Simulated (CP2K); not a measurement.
**GFN1-xTB run of C2F4O (trifluoroacetyl fluoride)**

Aim: the energy change on altering one bond length of C2F4O (trifluoroacetyl fluoride) at GFN1-xTB, from 2 runs. 

The calculation is run with CP2K 2026.2.

1 further run of the same task is left out (set aside as unsound or not needed).

**1. The structure to begin with**

C2F4O has 7 atoms, charge 0, and is taken as a singlet. As SMILES, `O=C(F)C(F)(F)F`. Geometry: relaxed at PBE0-D4/def2-TZVP.

Bond lengths: O1–C2 1.172 Å, C2–F3 1.326 Å, C2–C4 1.542 Å, C4–F5 1.330 Å, C4–F6 1.330 Å, C4–F7 1.318 Å. Angles: O1–C2–F3 124.0°, O1–C2–C4 126.4°, F3–C2–C4 109.5°, C2–C4–F5 109.8°, C2–C4–F6 109.8°, C2–C4–F7 110.2°, F5–C4–F6 108.7°, F5–C4–F7 109.1°, F6–C4–F7 109.1°.

**2. A single-point energy at GFN1-xTB**

gas.inp

```
&GLOBAL
  PROJECT gas
  RUN_TYPE ENERGY
  PRINT_LEVEL MEDIUM
&END GLOBAL

&FORCE_EVAL
  METHOD QS
  &DFT
    &QS
      METHOD XTB
      EPS_DEFAULT 1.0E-10
      &XTB
        GFN_TYPE 1
        CHECK_ATOMIC_CHARGES F
      &END XTB
    &END QS
    &POISSON
      PERIODIC NONE
      POISSON_SOLVER ANALYTIC
    &END POISSON
    &SCF
      SCF_GUESS ATOMIC
      EPS_SCF 1.0E-07
      MAX_SCF 100
      &DIAGONALIZATION
        ALGORITHM STANDARD
      &END DIAGONALIZATION
      &MIXING
        METHOD DIRECT_P_MIXING
        ALPHA 0.4
      &END MIXING
    &END SCF
    &PRINT
      &MOMENTS
        PERIODIC F
        REFERENCE COM
        MAX_MOMENT 1
      &END MOMENTS
      &MO ON
        ENERGIES T
        OCCUPATION_NUMBERS T
        NDIGITS 6
        &EACH
          QS_SCF 0
        &END EACH
        ADD_LAST NUMERIC
      &END MO
      &HIRSHFELD OFF
      &END HIRSHFELD
    &END PRINT
  &END DFT
  &SUBSYS
    &CELL
      ABC 14.4 14.9 14.2
      PERIODIC NONE
    &END CELL
    &COORD
      O      1.061180    -1.396170     0.701140
      C      0.088980    -0.798110     0.435150
      F     -1.136840    -1.201010     0.739860
      C      0.018150     0.551850    -0.306440
      F     -0.697880     0.418270    -1.418740
      F     -0.564330     1.461580     0.468830
      F      1.230750     0.963590    -0.619810
    &END COORD
    &TOPOLOGY
      &CENTER_COORDINATES
      &END CENTER_COORDINATES
    &END TOPOLOGY
  &END SUBSYS
&END FORCE_EVAL
```

Command:

```sh
$ OMP_NUM_THREADS=1 cp2k.psmp -i gas.inp -o gas.out
```

What it wrote:

```text
CP2K| version string:                                       CP2K version 2026.2
[...]
 GLOBAL| Method name                                                        CP2K
[...]
 GLOBAL| Run type                                                         ENERGY
[...]
                             - Atoms:                                          7
[...]
                             - Spherical basis functions:                     28
[...]
 Number of electrons:                                                         42
[...]
     1 P_Mix/Diag. 0.40E+00    0.0     1.43982228       -28.8695959419 -2.89E+01
[...]
    14 DIIS/Diag.  0.46E-07    0.0     0.00000004       -29.4800517224 -4.62E-14
  *** SCF run converged in    14 steps ***
[...]
 TB_DIPOLE| Moment [Debye]         -0.52311900       0.15847657      -0.05419679
 TB_DIPOLE| Derivative [a.u.]       0.00000000       0.00000000       0.00000000
[...]
 ENERGY| Total FORCE_EVAL ( QS ) energy [hartree]            -29.480051722350783
[...]
```

It took 0.34 s on 1 thread of Arm Neoverse V1, shared host.

**3. The distorted shape at the same level**

mol.inp

```
&FORCE_EVAL
 METHOD Quickstep
 &DFT
  CHARGE 0
  MULTIPLICITY 1
  &QS
   METHOD XTB
   EPS_DEFAULT 1.0E-10
   &XTB
    GFN_TYPE 1
    CHECK_ATOMIC_CHARGES F
   &END XTB
  &END QS
  &POISSON
   PERIODIC NONE
   POISSON_SOLVER ANALYTIC
  &END POISSON
  &SCF
   SCF_GUESS ATOMIC
   EPS_SCF 1.0E-07
   MAX_SCF 100
   &DIAGONALIZATION
    ALGORITHM STANDARD
   &END DIAGONALIZATION
   &MIXING
    METHOD DIRECT_P_MIXING
    ALPHA 0.4
   &END MIXING
  &END SCF
  &PRINT
   &MOMENTS
    PERIODIC F
    REFERENCE COM
    MAX_MOMENT 1
   &END MOMENTS
   &MO ON
    ENERGIES T
    OCCUPATION_NUMBERS T
    NDIGITS 6
    &EACH
     QS_SCF 0
    &END EACH
    ADD_LAST NUMERIC
   &END MO
   &HIRSHFELD OFF
   &END HIRSHFELD
  &END PRINT
 &END DFT
 &SUBSYS
  &CELL
   ABC [angstrom] 14.7 14.9 14.2
   PERIODIC NONE
  &END CELL
  &COORD
   O      0.697396    -1.519693     0.795152
   C     -0.274804    -0.921633     0.529162
   F     -1.500624    -1.324533     0.833872
   C     -0.345634     0.428327    -0.212428
   F     -1.061664     0.294747    -1.324728
   F     -0.928114     1.338057     0.562842
   F      1.230750     0.963590    -0.619810
  &END COORD
  &TOPOLOGY
   &CENTER_COORDINATES
   &END CENTER_COORDINATES
  &END TOPOLOGY
 &END SUBSYS
&END FORCE_EVAL
&GLOBAL
 PROJECT_NAME mol
 RUN_TYPE ENERGY
 PRINT_LEVEL MEDIUM
&END GLOBAL
```

Command:

```sh
$ OMP_NUM_THREADS=1 cp2k.psmp -i mol.inp -o mol.out
```

What it wrote:

```text
CP2K| version string:                                       CP2K version 2026.2
[...]
 GLOBAL| Method name                                                        CP2K
[...]
 GLOBAL| Run type                                                         ENERGY
[...]
                             - Atoms:                                          7
[...]
                             - Spherical basis functions:                     28
[...]
 Number of electrons:                                                         42
[...]
     1 P_Mix/Diag. 0.40E+00    0.0     1.51361500       -28.6840434498 -2.87E+01
[...]
    13 DIIS/Diag.  0.14E-06    0.0     0.00000006       -29.4286669620 -1.25E-11
  *** SCF run converged in    13 steps ***
[...]
 TB_DIPOLE| Moment [Debye]         -1.65832183      -0.26876656       0.26244190
 TB_DIPOLE| Derivative [a.u.]       0.00000000       0.00000000       0.00000000
[...]
 ENERGY| Total FORCE_EVAL ( QS ) energy [hartree]            -29.428666962023257
[...]
```

Wall time 0.34 s (1 thread of Arm Neoverse V1, shared host).

**4. Summary of results**

Level: GFN1-xTB.

| quantity | value |
| --- | --- |
| first shape: total energy | -29.48005 Eh |
| first shape: dipole moment (from atomic charges alone) | 0.55 D |
| first shape: HOMO energy | -14.77 eV |
| first shape: dispersion energy | -4.29 kJ/mol |
| distorted shape: total energy | -29.42867 Eh |
| distorted shape: dipole moment (from atomic charges alone) | 1.70 D |
| distorted shape: HOMO energy | -14.98 eV |
| distorted shape: dispersion energy | -4.27 kJ/mol |
| energy change with the C4–F7 bond stretched from 1.318 to 1.714 Å | 1.398 eV |

**Reading.** With the C4–F7 bond stretched from 1.318 to 1.714 Å the energy rises by 1.40 eV (32 kcal/mol). The first shape isn't relaxed at this level, so the change isn't measured from a minimum. The dipole (first shape) comes from point charges on the atoms alone, without atomic dipoles, so it is partial. The dipole (distorted shape) comes from point charges on the atoms alone, without atomic dipoles, so it is partial.
